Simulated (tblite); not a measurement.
# One shape, several levels: AlSiH3Cl2 (SMILES [SiH3][Al]([Cl])[Cl])

Aim: a comparison of 3 runs (IPEA1-xTB, GFN2-xTB, GFN1-xTB) of AlSiH3Cl2. 

The results are computed with tblite 0.8.0.

18 further runs of the same task are left out: 18 set aside as unsound or not needed.

### 1 The molecule

AlSiH3Cl2 has 7 atoms, charge 0, and is taken as a singlet. SMILES: `[SiH3][Al]([Cl])[Cl]`. The Al1–Si4 distance was set to 3.622 Å, away from the relaxed value. At this shape a bond of the SMILES string is far longer than usual.

Bond lengths: Al1–Cl2 2.042 Å, Al1–Cl3 2.042 Å, Si4–H5 1.475 Å, Si4–H6 1.475 Å, Si4–H7 1.476 Å. Angles: Cl2–Al1–Cl3 114.5°, H5–Si4–H6 106.1°, H5–Si4–H7 105.2°, H6–Si4–H7 105.2°.

### 2 Energy and gradient at IPEA1-xTB (run 1)

Contents of job.py:

```python
import json
import numpy as np
from ase import Atoms
from tblite.ase import TBLite
from ase.units import kcal, mol as mol_
from ase.units import Debye

molecule = Atoms(
    symbols=["Al", "Cl", "Cl", "Si", "H", "H", "H"],
    positions=[
        [1.254303, 2.185768, 0.014840],
        [3.294083, 2.284948, 0.043910],
        [0.319883, 4.000848, -0.021530],
        [-0.549870, -0.954640, -0.000370],
        [-1.879770, -0.864530, 0.630410],
        [0.164880, -2.034500, 0.705390],
        [-0.799360, -1.477530, -1.357430],
    ],
)
start = molecule.get_positions()

molecule.calc = TBLite(
    method="IPEA1-xTB",
    charge=0,
    accuracy=0.1,
    spin_polarization=1.0,
    verbosity=0,
)
print(f"Energy: {molecule.get_potential_energy() / (kcal / mol_):.6f} kcal/mol")
print(f"Dipole: {np.linalg.norm(molecule.get_dipole_moment()) / Debye:.4f} D")
for a, q in zip(molecule, molecule.get_charges()):
    print(f"{a.symbol}{a.index + 1} {q:+.4f}")
print("Forces (eV/angstrom):")
for a, F in zip(molecule, molecule.get_forces()):
    print(f"{a.symbol:<2} {F[0]:11.6f} {F[1]:11.6f} {F[2]:11.6f}")
json.dump(dict(energy=molecule.get_potential_energy(), forces=molecule.get_forces().tolist(), dipole=molecule.get_dipole_moment().tolist(), charges=molecule.get_charges().tolist(),
               symbols=molecule.get_chemical_symbols(), start=start.tolist(), final=molecule.positions.tolist()), open("results.json", "w"))
```

The run is started by

```bash
$ python job.py
```

Standard output:

```text
Energy: -8628.532968 kcal/mol
Dipole: 3.0087 D
Al1 +0.2020
Cl2 -0.1306
Cl3 -0.1302
Si4 +0.1699
H5 -0.0367
H6 -0.0368
H7 -0.0376
Forces (eV/angstrom):
Al   -1.379609   -2.414245   -0.008675
Cl    0.498649    0.151891    0.006627
Cl   -0.122713    0.515431   -0.007126
Si    0.394131    0.676124   -0.025743
H     0.687256    0.077684   -0.276408
H    -0.266835    0.622876   -0.312492
H     0.189122    0.370239    0.623817
```

Wall time 0.29 s (1 thread of Intel Xeon at 2.70GHz, shared host).

### 3 Energy and forces at GFN2-xTB (run 2)

Contents of calc.py:

```python
import json
import numpy as np
from tblite.interface import Calculator

symbols = ["Al", "Cl", "Cl", "Si", "H", "H", "H"]
numbers = np.array([13, 17, 17, 14, 1, 1, 1])
positions = np.array([
    [1.254303, 2.185768, 0.014840],
    [3.294083, 2.284948, 0.043910],
    [0.319883, 4.000848, -0.021530],
    [-0.549870, -0.954640, -0.000370],
    [-1.879770, -0.864530, 0.630410],
    [0.164880, -2.034500, 0.705390],
    [-0.799360, -1.477530, -1.357430],
]) / 0.5291772  # angstrom to bohr

calculator = Calculator("GFN2-xTB", numbers, positions, charge=0, uhf=0)
calculator.set("verbosity", 0)
calculator.set("accuracy", 0.1)
result = calculator.singlepoint()

print(f"Total energy: {result.get('energy') * 2625.4996:.8f} kJ/mol")
eps = np.atleast_2d(result.get("orbital-energies")) * 27.211386
occ = np.atleast_2d(result.get("orbital-occupations"))
filled = occ.sum(axis=0) if eps.shape[0] == 1 else occ[0]
homo = np.nonzero(filled > 0.5)[0].max()
print("  MO   occupation   energy/eV")
for i in range(max(0, homo - 4), min(eps.shape[1], homo + 5)):
    print(f"{i + 1:4d} {filled[i]:10.4f} {eps[0, i]:12.4f}")
mu = result.get("dipole") * 2.541746
print(f"|mu|: {np.linalg.norm(mu):.4f} D, components " + " ".join(f"{c:.4f}" for c in mu))
q = result.get("charges")
g = result.get("gradient")
print("atom     charge      dE/dx        dE/dy        dE/dz   (Eh/bohr)")
for i, s in enumerate(symbols):
    print(f"{s:<2}{i + 1:<3} {q[i]:9.4f} {g[i, 0]:12.7f} {g[i, 1]:12.7f} {g[i, 2]:12.7f}")
print(f"gradient norm {np.linalg.norm(g):.6f} Eh/bohr")
out = {k: np.asarray(result.get(k)).tolist() for k in ("energy", "gradient", "charges", "dipole", "orbital-energies", "orbital-occupations")}
out.update(symbols=symbols, positions=(positions * 0.529177210903).tolist())
json.dump(out, open("results.json", "w"))
```

The run is started by

```bash
$ python calc.py
```

Standard output:

```text
Total energy: -35440.39701730 kJ/mol
  MO   occupation   energy/eV
   8     2.0000     -12.1495
   9     2.0000     -11.7788
  10     2.0000     -11.6759
  11     2.0000     -11.6660
  12     2.0000      -9.2400
  13     0.0000      -7.8364
  14     0.0000      -5.4911
  15     0.0000      -5.2034
  16     0.0000      -4.8360
|mu|: 1.7229 D, components -0.8668 -1.4888 0.0244
atom     charge      dE/dx        dE/dy        dE/dz   (Eh/bohr)
Al1      0.2797    0.0148205    0.0260888    0.0001763
Cl2     -0.1758   -0.0028611    0.0019667   -0.0000965
Cl3     -0.1751    0.0032215   -0.0016322    0.0000386
Si4      0.3806   -0.0065549   -0.0112108    0.0005093
H 5     -0.1027   -0.0036989   -0.0045582    0.0000684
H 6     -0.1028   -0.0020246   -0.0055180    0.0001495
H 7     -0.1038   -0.0029025   -0.0051363   -0.0008457
gradient norm 0.034625 Eh/bohr
```

Wall time 0.31 s (1 thread of Intel Xeon at 2.70GHz, shared host).

### 4 Energy and forces at GFN1-xTB (run 3)

Contents of job.py:

```python
"""GFN1-xTB energy and gradient"""
import json
import numpy as np
from tblite.interface import Calculator

symbols = ["Al", "Cl", "Cl", "Si", "H", "H", "H"]
numbers = np.array([13, 17, 17, 14, 1, 1, 1])
positions = np.array([
    [1.254303, 2.185768, 0.014840],
    [3.294083, 2.284948, 0.043910],
    [0.319883, 4.000848, -0.021530],
    [-0.549870, -0.954640, -0.000370],
    [-1.879770, -0.864530, 0.630410],
    [0.164880, -2.034500, 0.705390],
    [-0.799360, -1.477530, -1.357430],
]) / 0.52917721

tb = Calculator("GFN1-xTB", numbers, positions, charge=0, uhf=0)
tb.set("verbosity", 0)
tb.set("accuracy", 0.1)
tb.add("spin-polarization", 1.0)
result = tb.singlepoint()

print(f"total energy: {result.get('energy') * 27.211386:.8f} eV")
eps = np.atleast_2d(result.get("orbital-energies")) * 27.211386
occ = np.atleast_2d(result.get("orbital-occupations"))
filled = occ.sum(axis=0) if eps.shape[0] == 1 else occ[0]
homo = np.nonzero(filled > 0.5)[0].max()
print(f"HOMO {eps[0, homo]:.4f} eV")
if homo + 1 < eps.shape[1]:
    print(f"LUMO {eps[0, homo + 1]:.4f} eV, gap {eps[0, homo + 1] - eps[0, homo]:.4f} eV")
mu = result.get("dipole") * 2.541746
print(f"Dipole moment: {np.linalg.norm(mu):.4f} D, components " + " ".join(f"{c:.4f}" for c in mu))
q = result.get("charges")
g = result.get("gradient")
print("atom     charge      dE/dx        dE/dy        dE/dz   (Eh/bohr)")
for i, s in enumerate(symbols):
    print(f"{s:<2}{i + 1:<3} {q[i]:9.4f} {g[i, 0]:12.7f} {g[i, 1]:12.7f} {g[i, 2]:12.7f}")
print(f"gradient norm {np.linalg.norm(g):.6f} Eh/bohr")
out = {k: np.asarray(result.get(k)).tolist() for k in ("energy", "gradient", "charges", "dipole", "orbital-energies", "orbital-occupations")}
out.update(symbols=symbols, positions=(positions * 0.529177210903).tolist())
json.dump(out, open("results.json", "w"))
```

The run is started by

```bash
$ python job.py
```

Standard output:

```text
total energy: -363.03368987 eV
HOMO -10.6977 eV
LUMO -9.0963 eV, gap 1.6014 eV
Dipole moment: 3.2535 D, components -1.6338 -2.8131 0.0482
atom     charge      dE/dx        dE/dy        dE/dz   (Eh/bohr)
Al1      0.2262    0.0300750    0.0525520    0.0001255
Cl2     -0.1590   -0.0255591   -0.0020024   -0.0003851
Cl3     -0.1586    0.0111479   -0.0232859    0.0004238
Si4      0.2546   -0.0127631   -0.0221105    0.0003164
H 5     -0.0541   -0.0024632   -0.0007883    0.0006046
H 6     -0.0542    0.0005615   -0.0025058    0.0007330
H 7     -0.0549   -0.0009991   -0.0018591   -0.0018182
gradient norm 0.075261 Eh/bohr
```

Run time: 0.39 s. Hardware: 1 thread of Intel Xeon at 2.70GHz, shared host.

### 5 All runs side by side

```
run      level  spin polarization  energy (Eh)  dipole moment (D)  largest force (eV/Å)  wall time
  1  IPEA1-xTB                  1   -13.750442               3.01                 2.781     0.29 s
  2   GFN2-xTB                  –   -13.498535               1.72                 1.543     0.31 s
  3   GFN1-xTB                  1   -13.341242               3.25                 3.114     0.39 s
```

### 6 Outcome

| quantity | value |
| --- | --- |
| run 3: total energy | -13.34124 Eh |
| run 3: dipole moment | 3.25 D |
| run 3: HOMO energy | -10.70 eV |
| run 3: LUMO energy | -9.10 eV |
| run 3: HOMO–LUMO gap | 1.60 eV |
| run 3: largest force on an atom | 3.114 eV/Å |

What this shows: The dipole moment (its size) runs from 1.72 D (GFN2-xTB) to 3.25 D (GFN1-xTB). Force-field and semi-empirical energies have zeros of their own, so their totals don't compare. All runs together took 0.99 s, the longest 0.39 s.
